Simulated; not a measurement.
# ZrB: what a guessed cell relaxes into, part 2 of 3

Where does this trial cell of ZrB go when cell and atoms are let free?

DFT PBE, scalar-relativistic, plane waves, PAW.

### 3 Rough relaxation on the coarse mesh

input.yaml

```yaml
crystal:
  lattice:
    - [1.83551253, -1.90766123, 0.0]
    - [1.83551253, 1.90766123, 0.0]
    - [0.0, 0.0, 3.10983737]
  atoms:
    - { symbol: Zr, position: [0.5, 0.5, 0.5] }
    - { symbol: B, position: [0.5, 0.5, 0.0] }
basis:
  ecutwfc: 420
kpoints:
  mp_grid: { grid: [6, 6, 6] }
hamiltonian:
  xc: pbe
scf:
  occupations: { method: gaussian, width: 0.1 }
  lower_state_search: "off"
output:
  forces: true
  stress: true
  eigenvalues: true
relax:
  adjacent_minimum: "off"
  f_tol: 0.04
  max_steps: 70
  cell: { stress_tol: 0.4 }
```

On the command line:

```bash
> dft run input.yaml --threads 1 --pin off --max-ram 2560MiB --backend cpu --events-out ev --progress --plain --runs-dir out
```

Standard output:

```text
Warning: RAYON_NUM_THREADS=1 ignored (pool sized by the plan → 1); use --threads N
Engine: dft, x86_64-unknown-linux-gnu
Pseudopotentials: kind: paw
Pseudopotential: Zr, paw, valence charge 12, recommended cutoff 420 eV (normal), Zr.paw
Pseudopotential: B, paw, valence charge 3, recommended cutoff 420 eV (normal), B.paw
Functional definition: PBE
  parameter kappa = 0.804
  parameter beta = 0.06672455060314922
  exchange = pbe_x(kappa = kappa, mu = beta*pi^2/3)
  correlation = pbe_c(beta = beta)
Crystal: 2 atoms, lattice volume = 21.778 Å³
Basis set: ecut = 420 eV, 423 PW (Γ), exchange–correlation on 36×36×48 points (8 copies of the dense FFT grid, shifted against one another)
Bands: 12, of which v1, the nominal top of the filled ones, is band 8 counted from 1 (7 counted from 0)
Symmetry: 8 space group operations
Space group: Cmmm (ITA 65), of the structure as read, at distance tolerance 2.8e-5 Å
k-points: 52 of 216
Non-local potential: Zr, projectors of the file, l = 0: 3, l = 1: 2, l = 2: 2, l = 3: 2
Non-local potential: B, projectors of the file, l = 0: 2, l = 1: 2, l = 2: 1
PAW form: soft (Blöchl's): semilocal exchange-correlation on the pseudo side does not see the compensation charge
PAW one-centre angular grid: Zr, 590 points (default); XC on 64 Gauss nodes
PAW one-centre angular grid: B, 110 points (default); XC on 64 Gauss nodes
Initial density: superposition of atomic densities (neutral atoms: chi_scale 0, normalization atom), corrected by the library's trained network
Initial wavefunctions: pseudopotential atomic-orbital guess
Functional: x = pbe(κ = 0.804, μ = 0.2195149727645171), c = pbe(β = 0.06672455060314922)
SCF iter   1: F=—  HF=-4327.094109 eV  |F-HF|=—  |Δ(HF+E_count)|=         —  Δρ=5.47e-2  dr2=6.98e-1  ethr=1.77e-3  ⟨swp⟩=5.2  Hψ=3717  notcnv=0
preconditioner: auto → none  [metal: Δε(μ)=0.058 eV  Ē_g=8.838 eV  σ=0.100 eV  W_gap=0.31  n_scr=6 (ndim 8)  ℏωp=21.1 eV  f_vac=0.000  D(μ)=1.07/eV (n_scr^D=6)  sad-step TF]
SCF iter   2: F=—  HF=-4326.870978 eV  |F-HF|=—  |Δ(HF+E_count)|=   2.23e-1  Δρ=2.99e-2  dr2=2.19e-1  ethr=1.77e-3  ⟨swp⟩=2.7  Hψ=1447  notcnv=0  defer=14
SCF iter   3: F=—  HF=-4326.787366 eV  |F-HF|=—  |Δ(HF+E_count)|=   8.36e-2  Δρ=2.86e-3  dr2=1.54e-3  ethr=1.46e-3  ⟨swp⟩=3.1  Hψ=1243  notcnv=0  defer=14
SCF iter   4: F=—  HF=-4326.788030 eV  |F-HF|=—  |Δ(HF+E_count)|=   6.64e-4  Δρ=2.31e-3  dr2=2.04e-3  ethr=1.02e-5  ⟨swp⟩=2.6  Hψ=1244  notcnv=0  defer=13
SCF iter   5: F=—  HF=-4326.787432 eV  |F-HF|=—  |Δ(HF+E_count)|=   5.98e-4  Δρ=4.16e-4  dr2=4.60e-5  ethr=1.02e-5  ⟨swp⟩=2.0  Hψ=885  notcnv=0  defer=13
SCF iter   6: F=—  HF=-4326.787444 eV  |F-HF|=—  |Δ(HF+E_count)|=   1.15e-5  Δρ=4.93e-5  dr2=5.76e-7  ethr=3.06e-7  ⟨swp⟩=2.2  Hψ=870  notcnv=0  defer=13
SCF iter   7: F=-4326.787444 eV  HF=-4326.787444 eV  |F-HF|=2.72e-9  |Δ(HF+E_count)|=   3.12e-8  Δρ=5.54e-6  dr2=5.25e-9  ethr=6.67e-10  ⟨swp⟩=7.6  Hψ=3198  notcnv=0
SCF 1 converged in 7 iterations: F = -4326.787444 eV  dr2 = 5.25e-9
relax step   1: F+E_penalty+E_count = -4326.78744356 eV  Δ(F+E_penalty+E_count) = +0.000e0 eV  max|allowed force component| = 0.000e0 eV/Å  Δτ_max = 0.0000 Å  P = +164.870 GPa  Ω = 21.778 Å³  (7 SCF iters, dr2 threshold 1.00e-7 eV, accepted)
Crystal: 2 atoms, lattice volume = 23.323 Å³
Basis set: ecut = 420 eV, 459 PW (Γ), exchange–correlation on 36×36×48 points (8 copies of the dense FFT grid, shifted against one another)
Initial density: handed on by an earlier stage of this run
Initial wavefunctions: those handed on with the density
SCF iter   1: F=—  HF=-4329.323388 eV  |F-HF|=—  |Δ(HF+E_count)|=         —  Δρ=3.74e-2  dr2=4.81e-1  ethr=3.10e-3  ⟨swp⟩=6.2  Hψ=3761  notcnv=0
preconditioner: auto → none  [metal: Δε(μ)=0.070 eV  Ē_g=8.092 eV  σ=0.100 eV  W_gap=0.38  n_scr=6 (ndim 8)  ℏωp=20.3 eV  f_vac=0.000  D(μ)=2.01/eV (n_scr^D=28)]
SCF iter   2: F=—  HF=-4329.202045 eV  |F-HF|=—  |Δ(HF+E_count)|=   1.21e-1  Δρ=1.24e-2  dr2=3.26e-2  ethr=3.10e-3  ⟨swp⟩=2.0  Hψ=1185  notcnv=0  defer=9
SCF iter   3: F=—  HF=-4329.190443 eV  |F-HF|=—  |Δ(HF+E_count)|=   1.16e-2  Δρ=3.63e-3  dr2=2.71e-3  ethr=2.17e-4  ⟨swp⟩=2.2  Hψ=943  notcnv=0  defer=13
SCF iter   4: F=—  HF=-4329.189757 eV  |F-HF|=—  |Δ(HF+E_count)|=   6.87e-4  Δρ=4.18e-4  dr2=1.71e-5  ethr=1.81e-5  ⟨swp⟩=2.1  Hψ=861  notcnv=0  defer=13
SCF iter   5: F=—  HF=-4329.189802 eV  |F-HF|=—  |Δ(HF+E_count)|=   4.57e-5  Δρ=1.19e-4  dr2=1.34e-6  ethr=1.14e-7  ⟨swp⟩=2.2  Hψ=1016  notcnv=0  defer=13
SCF iter   6: F=-4329.189803 eV  HF=-4329.189803 eV  |F-HF|=1.30e-8  |Δ(HF+E_count)|=   1.09e-6  Δρ=1.13e-5  dr2=2.61e-8  ethr=1.33e-9  ⟨swp⟩=7.2  Hψ=3156  notcnv=0
SCF 2 converged in 6 iterations: F = -4329.189803 eV  dr2 = 2.61e-8
relax step   2: F+E_penalty+E_count = -4329.18980325 eV  Δ(F+E_penalty+E_count) = -2.402e0 eV  max|allowed force component| = 3.550e-30 eV/Å  Δτ_max = 0.0000 Å  P = +122.808 GPa  Ω = 23.323 Å³  energy of the carried Pulay correction = -1.900e-3 eV  (6 SCF iters, dr2 threshold 2.00e-7 eV, accepted)
Crystal: 2 atoms, lattice volume = 24.738 Å³
Basis set: ecut = 420 eV, 503 PW (Γ), exchange–correlation on 36×36×48 points (8 copies of the dense FFT grid, shifted against one another)
SCF iter   1: F=—  HF=-4331.135264 eV  |F-HF|=—  |Δ(HF+E_count)|=         —  Δρ=3.41e-2  dr2=4.89e-1  ethr=3.10e-3  ⟨swp⟩=6.1  Hψ=3839  notcnv=0
preconditioner: auto → none  [metal: Δε(μ)=0.041 eV  Ē_g=7.644 eV  σ=0.100 eV  W_gap=0.23  n_scr=6 (ndim 8)  ℏωp=19.8 eV  f_vac=0.000  D(μ)=2.37/eV (n_scr^D=28)]
SCF iter   2: F=—  HF=-4331.008063 eV  |F-HF|=—  |Δ(HF+E_count)|=   1.27e-1  Δρ=1.16e-2  dr2=3.63e-2  ethr=3.10e-3  ⟨swp⟩=2.0  Hψ=1202  notcnv=0  defer=11
SCF iter   3: F=—  HF=-4330.996679 eV  |F-HF|=—  |Δ(HF+E_count)|=   1.14e-2  Δρ=2.52e-3  dr2=1.05e-3  ethr=2.42e-4  ⟨swp⟩=2.1  Hψ=965  notcnv=0  defer=13
SCF iter   4: F=—  HF=-4330.996560 eV  |F-HF|=—  |Δ(HF+E_count)|=   1.19e-4  Δρ=3.25e-4  dr2=1.86e-5  ethr=6.98e-6  ⟨swp⟩=2.2  Hψ=863  notcnv=0  defer=13
SCF iter   5: F=—  HF=-4330.996606 eV  |F-HF|=—  |Δ(HF+E_count)|=   4.61e-5  Δρ=9.31e-5  dr2=7.59e-7  ethr=1.24e-7  ⟨swp⟩=2.7  Hψ=1010  notcnv=0  defer=13
SCF iter   6: F=-4330.996607 eV  HF=-4330.996607 eV  |F-HF|=1.70e-9  |Δ(HF+E_count)|=   9.33e-7  Δρ=8.20e-6  dr2=8.11e-9  ethr=1.33e-9  ⟨swp⟩=6.8  Hψ=3075  notcnv=0
SCF 3 converged in 6 iterations: F = -4330.996607 eV  dr2 = 8.11e-9
relax step   3: F+E_penalty+E_count = -4330.99660718 eV  Δ(F+E_penalty+E_count) = -1.807e0 eV  max|allowed force component| = 2.761e-30 eV/Å  Δτ_max = 0.0000 Å  P = +90.643 GPa  Ω = 24.738 Å³  energy of the carried Pulay correction = -3.529e-3 eV  (6 SCF iters, dr2 threshold 2.00e-7 eV, accepted)
[... from here on, the SCF cycles and remarks between the steps are left out ...]
relax step   4: F+E_penalty+E_count = -4332.39524083 eV  Δ(F+E_penalty+E_count) = -1.399e0 eV  max|allowed force component| = 3.550e-30 eV/Å  Δτ_max = 0.0000 Å  P = +67.709 GPa  Ω = 26.062 Å³  energy of the carried Pulay correction = -4.965e-3 eV  (6 SCF iters, dr2 threshold 2.00e-7 eV, accepted)
relax step   5: F+E_penalty+E_count = -4333.45914114 eV  Δ(F+E_penalty+E_count) = -1.064e0 eV  max|allowed force component| = 7.396e-32 eV/Å  Δτ_max = 0.0000 Å  P = +50.998 GPa  Ω = 27.363 Å³  energy of the carried Pulay correction = -6.300e-3 eV  (6 SCF iters, dr2 threshold 2.00e-7 eV, accepted)
relax step   6: F+E_penalty+E_count = -4334.28405688 eV  Δ(F+E_penalty+E_count) = -8.249e-1 eV  max|allowed force component| = 3.944e-31 eV/Å  Δτ_max = 0.0000 Å  P = +40.026 GPa  Ω = 28.722 Å³  energy of the carried Pulay correction = -7.621e-3 eV  (6 SCF iters, dr2 threshold 2.00e-7 eV, accepted)
relax step   7: F+E_penalty+E_count = -4334.94388665 eV  Δ(F+E_penalty+E_count) = -6.598e-1 eV  max|allowed force component| = 2.761e-30 eV/Å  Δτ_max = 0.0000 Å  P = +30.543 GPa  Ω = 30.297 Å³  energy of the carried Pulay correction = -9.069e-3 eV  (6 SCF iters, dr2 threshold 2.00e-7 eV, accepted)
relax step   8: F+E_penalty+E_count = -4335.46309944 eV  Δ(F+E_penalty+E_count) = -5.192e-1 eV  max|allowed force component| = 2.524e-29 eV/Å  Δτ_max = 0.0000 Å  P = +19.790 GPa  Ω = 32.456 Å³  energy of the carried Pulay correction = -1.093e-2 eV  (6 SCF iters, dr2 threshold 2.00e-7 eV, accepted)
relax step   9: F+E_penalty+E_count = -4335.76719194 eV  Δ(F+E_penalty+E_count) = -3.041e-1 eV  max|allowed force component| = 3.155e-30 eV/Å  Δτ_max = 0.0000 Å  P = +10.338 GPa  Ω = 33.801 Å³  energy of the carried Pulay correction = -1.201e-2 eV  (6 SCF iters, dr2 threshold 2.00e-7 eV, accepted)
relax step  10: F+E_penalty+E_count = -4335.89705497 eV  Δ(F+E_penalty+E_count) = -1.299e-1 eV  max|allowed force component| = 2.367e-29 eV/Å  Δτ_max = 0.0000 Å  P = +2.427 GPa  Ω = 35.069 Å³  energy of the carried Pulay correction = -1.298e-2 eV  (6 SCF iters, dr2 threshold 2.00e-7 eV, accepted)
relax step  11: F+E_penalty+E_count = -4335.91202436 eV  Δ(F+E_penalty+E_count) = -1.497e-2 eV  max|allowed force component| = 3.353e-30 eV/Å  Δτ_max = 0.0000 Å  P = +0.556 GPa  Ω = 35.251 Å³  energy of the carried Pulay correction = -1.311e-2 eV  (6 SCF iters, dr2 threshold 2.00e-7 eV, accepted)
relax step  12: F+E_penalty+E_count = -4335.91630266 eV  Δ(F+E_penalty+E_count) = -4.278e-3 eV  max|allowed force component| = 3.353e-30 eV/Å  Δτ_max = 0.0000 Å  P = -0.576 GPa  Ω = 35.069 Å³  energy of the carried Pulay correction = -1.296e-2 eV  (6 SCF iters, dr2 threshold 2.00e-7 eV, accepted)
relax step  13: F+E_penalty+E_count = -4335.91853456 eV  Δ(F+E_penalty+E_count) = -2.232e-3 eV  max|allowed force component| = 1.972e-31 eV/Å  Δτ_max = 0.0000 Å  P = -0.173 GPa  Ω = 35.198 Å³  energy of the carried Pulay correction = -1.306e-2 eV  (6 SCF iters, dr2 threshold 2.00e-7 eV, accepted)
relax step  14: F+E_penalty+E_count = -4335.91859418 eV  Δ(F+E_penalty+E_count) = -5.962e-5 eV  max|allowed force component| = 1.972e-31 eV/Å  Δτ_max = 0.0000 Å  P = +0.706 GPa  Ω = 34.914 Å³  energy of the carried Pulay correction = -1.285e-2 eV  (6 SCF iters, dr2 threshold 2.00e-7 eV, rejected (line search))
relax step  15: F+E_penalty+E_count = -4335.91890282 eV  Δ(F+E_penalty+E_count) = -3.683e-4 eV  max|allowed force component| = 1.578e-30 eV/Å  Δτ_max = 0.0000 Å  P = -0.035 GPa  Ω = 35.174 Å³  energy of the carried Pulay correction = -1.305e-2 eV  (6 SCF iters, accepted)
relax step  16: F+E_penalty+E_count = -4336.23405779 eV  Δ(F+E_penalty+E_count) = -3.152e-1 eV  max|allowed force component| = 2.682e-29 eV/Å  Δτ_max = 0.0000 Å  P = +6.621 GPa  Ω = 35.174 Å³  stress off target by 1.71e1 GPa  SCF on the basis re-selected at this cell (its energy is not comparable with the rows above)  (6 SCF iters)
relax step  17: F+E_penalty+E_count = -4336.28340047 eV  Δ(F+E_penalty+E_count) = -4.934e-2 eV  max|allowed force component| = 3.353e-30 eV/Å  Δτ_max = 0.0000 Å  P = +3.885 GPa  Ω = 35.934 Å³  energy of the carried Pulay correction = -3.069e-4 eV  (6 SCF iters, dr2 threshold 2.00e-7 eV, accepted)
relax step  18: F+E_penalty+E_count = -4336.31573283 eV  Δ(F+E_penalty+E_count) = -3.233e-2 eV  max|allowed force component| = 2.958e-30 eV/Å  Δτ_max = 0.0000 Å  P = +0.433 GPa  Ω = 37.142 Å³  energy of the carried Pulay correction = -8.799e-4 eV  (6 SCF iters, dr2 threshold 2.00e-7 eV, accepted)
relax step  19: F+E_penalty+E_count = -4336.35057246 eV  Δ(F+E_penalty+E_count) = -3.484e-2 eV  max|allowed force component| = 7.376e-29 eV/Å  Δτ_max = 0.0000 Å  P = -0.567 GPa  Ω = 37.561 Å³  energy of the carried Pulay correction = -1.113e-3 eV  (6 SCF iters, dr2 threshold 2.00e-7 eV, accepted)
relax step  20: F+E_penalty+E_count = -4336.42618818 eV  Δ(F+E_penalty+E_count) = -7.562e-2 eV  max|allowed force component| = 2.958e-30 eV/Å  Δτ_max = 0.0000 Å  P = -0.433 GPa  Ω = 37.381 Å³  energy of the carried Pulay correction = -1.026e-3 eV  (6 SCF iters, dr2 threshold 2.00e-7 eV, accepted)
relax step  21: F+E_penalty+E_count = -4336.51785434 eV  Δ(F+E_penalty+E_count) = -9.167e-2 eV  max|allowed force component| = 1.972e-31 eV/Å  Δτ_max = 0.0000 Å  P = +0.675 GPa  Ω = 36.881 Å³  energy of the carried Pulay correction = -7.838e-4 eV  (6 SCF iters, dr2 threshold 2.00e-7 eV, accepted)
relax step  22: F+E_penalty+E_count = -4336.60514415 eV  Δ(F+E_penalty+E_count) = -8.729e-2 eV  max|allowed force component| = 3.155e-30 eV/Å  Δτ_max = 0.0000 Å  P = +0.359 GPa  Ω = 36.581 Å³  energy of the carried Pulay correction = -6.526e-4 eV  (6 SCF iters, dr2 threshold 2.00e-7 eV, accepted)
relax step  23: F+E_penalty+E_count = -4336.62330410 eV  Δ(F+E_penalty+E_count) = -1.816e-2 eV  max|allowed force component| = 2.603e-29 eV/Å  Δτ_max = 0.0000 Å  P = +0.582 GPa  Ω = 36.560 Å³  energy of the carried Pulay correction = -6.619e-4 eV  (6 SCF iters, dr2 threshold 2.00e-7 eV, accepted)
relax step  24: F+E_penalty+E_count = -4336.62530976 eV  Δ(F+E_penalty+E_count) = -2.006e-3 eV  max|allowed force component| = 1.972e-31 eV/Å  Δτ_max = 0.0000 Å  P = +0.063 GPa  Ω = 36.874 Å³  energy of the carried Pulay correction = -8.271e-4 eV  (6 SCF iters, dr2 threshold 2.00e-7 eV, accepted)
relax step  25: F+E_penalty+E_count = -4336.64038582 eV  Δ(F+E_penalty+E_count) = -1.508e-2 eV  max|allowed force component| = 2.958e-30 eV/Å  Δτ_max = 0.0000 Å  P = +0.433 GPa  Ω = 36.874 Å³  stress off target by 1.08e0 GPa  SCF on the basis re-selected at this cell (its energy is not comparable with the rows above)  (6 SCF iters)
relax step  26: F+E_penalty+E_count = -4336.64123801 eV  Δ(F+E_penalty+E_count) = -8.522e-4 eV  max|allowed force component| = 3.155e-30 eV/Å  Δτ_max = 0.0000 Å  P = +0.007 GPa  Ω = 37.105 Å³  energy of the carried Pulay correction = -8.344e-5 eV  (6 SCF iters, dr2 threshold 2.00e-7 eV, accepted)
iter 1 solved again at ethr=5.44e-8 eV; its pass at ethr=3.10e-3 eV (dr2=8.16e-6 eV) is discarded
SCF iter   1: F=—  HF=-4336.641311 eV  |F-HF|=—  |Δ(HF+E_count)|=         —  Δρ=1.19e-5  dr2=5.83e-9  ethr=5.44e-8  ⟨swp⟩=3.5  Hψ=5192  notcnv=0
preconditioner: auto → none  [metal: Δε(μ)=0.030 eV  Ē_g=5.228 eV  σ=0.100 eV  W_gap=0.17  n_scr=2 (ndim 8)  ℏωp=16.1 eV  f_vac=0.000  D(μ)=1.93/eV (n_scr^D=22)]
SCF iter   2: F=—  HF=-4336.641320 eV  |F-HF|=—  |Δ(HF+E_count)|=   8.91e-6  Δρ=5.89e-6  dr2=1.22e-9  ethr=3.89e-11  ⟨swp⟩=2.6  Hψ=1043  notcnv=0
iter 3 did not close the SCF: its close was put off for the readings that it lacked (scf_convergence_deferred on its scf_iter line)
SCF iter   3: F=-4336.641320 eV  HF=-4336.641320 eV  |F-HF|=1.68e-10  |Δ(HF+E_count)|=   2.35e-8  Δρ=7.49e-7  dr2=1.23e-10  ethr=8.15e-12  ⟨swp⟩=2.4  Hψ=992  notcnv=0
iter 4 did not close the SCF: its close was put off for the readings that it lacked (scf_convergence_deferred on its scf_iter line)
SCF iter   4: F=-4336.641320 eV  HF=-4336.641320 eV  |F-HF|=6.37e-12  |Δ(HF+E_count)|=  2.27e-10  Δρ=1.90e-7  dr2=7.33e-12  ethr=1.00e-12  ⟨swp⟩=2.2  Hψ=819  notcnv=0
iter 5 did not close the SCF: its close was put off for the readings that it lacked (scf_convergence_deferred on its scf_iter line)
SCF iter   5: F=-4336.641320 eV  HF=-4336.641320 eV  |F-HF|=1.82e-12  |Δ(HF+E_count)|=  6.37e-12  Δρ=2.49e-8  dr2=1.65e-13  ethr=1.00e-12  ⟨swp⟩=1.0  Hψ=624  notcnv=0
iter 6 did not close the SCF: its close was put off for the readings that it lacked (scf_convergence_deferred on its scf_iter line)
SCF iter   6: F=-4336.641320 eV  HF=-4336.641320 eV  |F-HF|=0.00e0  |Δ(HF+E_count)|=  3.64e-12  Δρ=6.23e-9  dr2=6.39e-15  ethr=1.00e-12  ⟨swp⟩=1.0  Hψ=624  notcnv=0
SCF iter   7: F=-4336.641320 eV  HF=-4336.641320 eV  |F-HF|=9.09e-13  |Δ(HF+E_count)|=  2.73e-12  Δρ=2.34e-9  dr2=2.75e-15  ethr=1.00e-12  ⟨swp⟩=1.0  Hψ=1456  notcnv=0
SCF 27 converged in 7 iterations: F = -4336.641320 eV  dr2 = 2.75e-15
relax step  27: F+E_penalty+E_count = -4336.64132041 eV  Δ(F+E_penalty+E_count) = -8.240e-5 eV  max|allowed force component| = 2.958e-30 eV/Å  Δτ_max = 0.0000 Å  P = +0.006 GPa  Ω = 37.105 Å³  stress off target by 6.18e-2 GPa  SCF on the basis re-selected at this cell (its energy is not comparable with the rows above)  (7 SCF iters)
basis re-selected at this cell: Δ(F+E_penalty+E_count) = -8.240e-5 eV, ΔP = -0.001 GPa vs the last step (what re-selecting the basis moved, of the pressure what is left beyond the Pulay correction that the steps carried, after the strain that the cell walked since its last selection, with what the two solves' SCF thresholds leave and, on support functions, any second-order correction that the steps lacked; it is no measure of the basis error at this ecutwfc). This SCF's stress stands 6.18e-2 GPa from its target on what of the cell is left free (relax.cell.stress_tol is 4.00e-1 GPa) and its largest allowed force component is 2.96e-30 eV/Å (relax.f_tol is 4.00e-2 eV/Å): within both
SCF converged after 7 iterations
Free energy (F): -4336.641320 eV
Harris-Foulkes:  -4336.641320 eV  (|F-HF|=9.09e-13)
Internal energy: -4336.631677 eV  (E = F + TS)
E sigma→0 (E₀):  -4336.636499 eV
Entropy (-TS):   -0.009643 eV (-4.822 meV/atom)
Fermi energy:    9.526288 eV
--- Per-component energies (eV) ---
  E_band       = -127.345093
  E_kinetic    = 371.214843
  E_local      = -876.631361  (includes V_loc(G=0)·N_el)
  E_nonlocal   = 96.227841
  E_hartree    = 294.846870
  E_xc         = -190.246106
  E_vxc        = -224.417673  (∫ρ·V_xc dr)
  E_paw        = -3032.794482  (= ΣΔE_a)
  E_vpaw       = -83.432507  (= ΣTr[D̂ρ^β])
  E_aug_tail   = 0.000023  (compensation charges beyond the density's cutoff)
  E_ewald      = -999.249305
  E_smearing   = -0.009643  (= −TS)
  E_closure    = 0.000000  (closes the sum)
  Σ components = -4336.641320   (vs F -4336.641320, Δ=0.00e0)
--- Forces (eV/Å), atoms counted from 1 ---
  atom   1  Zr    -0.00000000     0.00000000     0.00000000
  atom   2  B     -0.00000000     0.00000000     0.00000000
  max |Σ_I F_I| component: 6.71e-30 eV/Å
--- Stress (GPa, compression-positive) ---
        0.020319       0.000000       0.000000
        0.000000       0.058471       0.000000
        0.000000       0.000000      -0.061782
  P = ⅓ Tr σ = 0.0057 GPa (0.057 kbar)
--- Band table (eV; the first three rows and the last of 52) ---
  k-point 0: bands = ["-38.6850", "-16.7157", "-16.0733", "-16.0726", "1.5305", "6.7755", "8.8991", "11.2322", "11.2387", "14.3339", "14.3357", "15.1245"]
  k-point 1: bands = ["-38.6850", "-16.7181", "-16.0732", "-16.0725", "1.7355", "6.6239", "8.3381", "11.2363", "11.2429", "13.8323", "13.8344", "15.7827"]
  k-point 2: bands = ["-38.6850", "-16.7230", "-16.0730", "-16.0722", "2.2563", "5.9928", "7.6686", "11.2447", "11.2512", "13.3405", "13.3427", "16.6159"]
  k-point 51: bands = ["-38.4695", "-17.4347", "-16.4917", "-16.3868", "6.1663", "6.3648", "7.3925", "8.4444", "11.6961", "12.6739", "13.1037", "16.0095"]
--- Relaxed structure (24 steps of the walk, 23 accepted, 3 SCFs on fresh bases) ---
  F+E_penalty+E_count = -4336.64132041 eV   max|allowed force component| = 2.958e-30 eV/Å   (the final SCF, on the basis selected at the relaxed cell)
  cell:  # Å, volume = 37.1046 Å³
    - [1.4932333754185043, -2.585525103791356, 0.0]
    - [1.4932333754185043, 2.585525103791356, 0.0]
    - [0.0, 0.0, 4.805309452497797]
  atoms:
    - { symbol: Zr, position: [0.5, 0.5, 0.49999999999999994] }
    - { symbol: B, position: [0.5, 0.5, 0.0] }
```

Run time: 15 s. Hardware: 1 thread of AMD EPYC 9R45 (Zen 5), shared host; peak memory 0.35 GiB.

Relaxation path:

```csv
step,energy from step 1 (eV/cell),largest force component (eV/Å),pressure (GPa),volume (Å³)
1,0.0000,0.0000,164.87,21.78
2,-2.4024,0.0000,122.81,23.32
3,-4.2092,0.0000,90.64,24.74
4,-5.6078,0.0000,67.71,26.06
5,-6.6717,0.0000,51.00,27.36
6,-7.4966,0.0000,40.03,28.72
7,-8.1564,0.0000,30.54,30.30
8,-8.6757,0.0000,19.79,32.46
9,-8.9797,0.0000,10.34,33.80
10,-9.1096,0.0000,2.43,35.07
11,-9.1246,0.0000,0.56,35.25
12,-9.1289,0.0000,-0.58,35.07
13,-9.1311,0.0000,-0.17,35.20
14,-9.1312,0.0000,0.71,34.91
15,-9.1315,0.0000,-0.03,35.17
16,-9.4466,0.0000,6.62,35.17
17,-9.4960,0.0000,3.89,35.93
18,-9.5283,0.0000,0.43,37.14
19,-9.5631,0.0000,-0.57,37.56
20,-9.6387,0.0000,-0.43,37.38
21,-9.7304,0.0000,0.67,36.88
22,-9.8177,0.0000,0.36,36.58
23,-9.8359,0.0000,0.58,36.56
24,-9.8379,0.0000,0.06,36.87
25,-9.8529,0.0000,0.43,36.87
26,-9.8538,0.0000,0.01,37.10
27,-9.8539,0.0000,0.01,37.10
```

Step 1 is the start. Steps 16, 25, 27 each repeat the geometry before them on a plane-wave basis chosen anew, so the energy can jump there without any move. Step 14 was tried and not accepted.

Lengths and angles in the start's conventional setting:

|  | before | after | change |
| --- | --- | --- | --- |
| a (Å) | 3.671 | 2.986 | -18.6 % |
| b (Å) | 3.815 | 5.171 | +35.5 % |
| c (Å) | 3.110 | 4.805 | +54.5 % |
| volume (Å³/atom) | 10.89 | 18.55 | +70.4 % |
| shortest distance (Å) | 1.555 | 2.403 | +54.5 % |
| space group (0.01 Å) | Cmmm | P6/mmm | changed |

The run keeps the 8 symmetry operations of the start, so it could not have lowered the symmetry.

(Part 2 of 3 ends here.)
